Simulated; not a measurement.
# TiRe: the cost of one run

Program: an electronic-structure code. Level of theory: DFT PBEsol, scalar-relativistic, plane waves, PAW. These are calculated values, not measurements.

1 further run of the same task is left out (set aside as unsound or not needed).

### Step 1. The starting structure

Symmetry: Pm-3m, No. 221, cubic system. The conventional cell has a = 3.118 Å, b = 3.118 Å, c = 3.118 Å, α = 90.00°, β = 90.00°, γ = 90.00°. Ti (site symmetry m-3m) is surrounded by 8 Re at 2.70 Å. Re (site symmetry m-3m) has 8 Ti at 2.70 Å as nearest neighbours.

Coordinates:

```
Ti Re
1.0
     3.11800    0.00000    0.00000
     0.00000    3.11800    0.00000
     0.00000    0.00000    3.11800
Ti Re
1 1
Direct
  0.50000 0.50000 0.50000
  0.00000 0.00000 0.00000
```

The structure comes from the Crystallography Open Database.

### Step 2. A change within a subgroup

The change: strain xx, yy, zz, yz, xz, xy = -1.0, -1.0, +8.0, +0.0, +0.0, +0.0 %.

input.yaml reads:

```yaml
crystal:
  lattice:
    - [3.08641466, 0.0, 0.0]
    - [0.0, 3.08641466, 0.0]
    - [0.0, 0.0, 3.36703466]
  atoms:
    - { symbol: Ti, position: [0.5, 0.5, 0.5] }
    - { symbol: Re, position: [0.0, 0.0, 0.0] }
basis:
  ecutwfc: 420
kpoints:
  mp_grid: { grid: [12, 12, 12] }
hamiltonian:
  xc: pbesol
scf:
  occupations: { method: gaussian, width: 0.1 }
output:
  forces: true
  stress: true
  eigenvalues: true
  populations: true
```

**Question.** How long does this run take on 1 thread of an x86-64 CPU, shared host, and how much memory does it need?

About 6.6 s, with a peak of 0.44 GiB.
